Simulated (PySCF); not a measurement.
# Ways to converge the SCF of KLi

Aim: find out which solver settings change the answer for KLi.

Program: PySCF 2.14.0. Level of theory: each script names its method and basis. These are calculated values, not measurements.

1 further run of the same task is left out (it didn't finish).

### Step 1. The system as given

KLi: 2 atoms, charge 0, spin multiplicity 1.

Bond lengths: K1–Li2 2.907 Å.

### Step 2. Base script

The input, input.py:

```python
from pyscf import gto, scf, mp

mol = gto.M(
    atom='K 0 0 0; Li 0 0 2.907',
    basis='crenbl',
    ecp={'K': 'crenbl', 'Li': 'crenbl'},
    charge=0,
    spin=0,
    verbose=3,
)
mf = scf.RHF(mol)
mf.kernel()
mp.MP2(mf).kernel()
mf.dip_moment()
print('orbital energies (hartree):', mf.mo_energy[..., max(0, mol.nelec[1]-3):mol.nelec[0]+3].round(4))
```

Launch:

```console
> OMP_NUM_THREADS=1 python input.py
```

The log of this run is left out.

It gives: E(SCF) = -28.103881 Eh, E(MP2) − E(SCF) = -0.05164 Eh, μ = 3.63 D (of the SCF density).

The bond length is a typed value, not an optimised one.

### Step 3. Initial guess random

Variant 1 changes initial guess: minao → random.

Changes to input.py since step 2:

```diff
@@ -11,2 +11,3 @@
 mf = scf.RHF(mol)
+mf.init_guess = 'random'
 mf.kernel()
```

Launch:

```console
> OMP_NUM_THREADS=1 python input.py
```

The program printed:

```text
converged SCF energy = -28.1038812231294
E(RMP2) = -28.1555181751329  E_corr = -0.0516369520035363
E(SCS-RMP2) = -28.1586644761513  E_corr = -0.0547832530219814
Dipole moment(X, Y, Z, Debye):  0.00000,  0.00000, -3.63085
orbital energies (hartree): [-0.9534 -0.9534 -0.1586  0.0084  0.0371  0.0371]
```

Wall time 0.52 s (1 thread of Intel Xeon 6975P-C, shared host); peak memory 0.14 GiB.

Result: E(SCF) = -28.103881 Eh (no change), E(MP2) − E(SCF) = -0.05164 Eh, μ = 3.63 D (of the SCF density).

### Step 4. DIIS space 4

Variant 2 changes DIIS space: default → 4.

Changes to input.py since step 2:

```diff
@@ -11,2 +11,3 @@
 mf = scf.RHF(mol)
+mf.diis_space = 4
 mf.kernel()
```

Launch:

```console
> OMP_NUM_THREADS=1 python input.py
```

The program printed:

```text
converged SCF energy = -28.103881223129
E(RMP2) = -28.155518178644  E_corr = -0.0516369555149332
E(SCS-RMP2) = -28.1586644796132  E_corr = -0.0547832564841287
Dipole moment(X, Y, Z, Debye):  0.00000,  0.00000, -3.63085
orbital energies (hartree): [-0.9534 -0.9534 -0.1586  0.0084  0.0371  0.0371]
```

Wall time 0.62 s (1 thread of Intel Xeon 6975P-C, shared host).

This run: E(SCF) = -28.103881 Eh (no change), E(MP2) − E(SCF) = -0.05164 Eh, μ = 3.63 D (of the SCF density).

### Step 5. Second-order solver on

Variant 3 changes second-order solver: off → on.

Changes to input.py since step 2:

```diff
@@ -11,2 +11,3 @@
 mf = scf.RHF(mol)
+mf = mf.newton()
 mf.kernel()
```

Launch:

```console
> OMP_NUM_THREADS=1 python input.py
```

The program printed:

```text
converged SCF energy = -28.1038812230812
E(RMP2) = -28.155518201934  E_corr = -0.0516369788528173
E(SCS-RMP2) = -28.1586644876503  E_corr = -0.0547832645690963
Dipole moment(X, Y, Z, Debye): -0.00000, -0.00000, -3.63054
orbital energies (hartree): [-0.9534 -0.9534 -0.1586  0.0084  0.0371  0.0371]
```

It took 0.57 s on 1 thread of Intel Xeon 6975P-C, shared host.

Result: E(SCF) = -28.103881 Eh (no change), E(MP2) − E(SCF) = -0.05164 Eh, μ = 3.63 D (of the SCF density).

### Step 6. Smearing width 0.005 hartree

Variant 4 changes smearing width: none → 0.005 hartree; step after the SCF: mp2 → none.

Changes to input.py since step 2:

```diff
@@ -1,2 +1,2 @@
-from pyscf import gto, scf, mp
+from pyscf import gto, scf
 
@@ -11,4 +11,4 @@
 mf = scf.RHF(mol)
+mf = scf.addons.smearing_(mf, sigma=0.005, method='fermi')
 mf.kernel()
-mp.MP2(mf).kernel()
 mf.dip_moment()
```

Launch:

```console
> OMP_NUM_THREADS=1 python input.py
```

The program printed:

```text
converged SCF energy = -28.1038812042349
Dipole moment(X, Y, Z, Debye): -0.00000, -0.00000, -3.63085
orbital energies (hartree): [-0.9534 -0.9534 -0.1586  0.0084  0.0371  0.0371]
```

Run time: 0.53 s. Hardware: 1 thread of Intel Xeon 6975P-C, shared host.

Result: E(SCF) = -28.103881 Eh (no change), μ = 3.63 D.

The energy is that at the smeared occupations, without the entropy term.

### Step 7. All runs together

```csv
run,E(SCF) (hartree),from base (eV),SCF dipole (D),after the SCF
base,-28.103881,0,3.63,MP2 correlation -1.405 eV
initial guess random,-28.103881,0.0000,3.63,MP2 correlation -1.405 eV
DIIS space 4,-28.103881,0.0000,3.63,MP2 correlation -1.405 eV
second-order solver on,-28.103881,0.0000,3.63,MP2 correlation -1.405 eV
smearing width 0.005 hartree,-28.103881,0.0000,3.63,n/a
```

Wall time on 1 thread of Intel Xeon 6975P-C, shared host, start-up included: base 0.66 s; initial guess random 0.52 s; DIIS space 4 0.62 s; second-order solver on 0.57 s; smearing width 0.005 hartree 0.53 s.

**Reading.** No change of the SCF energy comes from initial guess random or DIIS space 4 or second-order solver on or smearing width 0.005 hartree. PySCF falls back to minao for a guess that it doesn't know or can't read, so that run repeats the base.
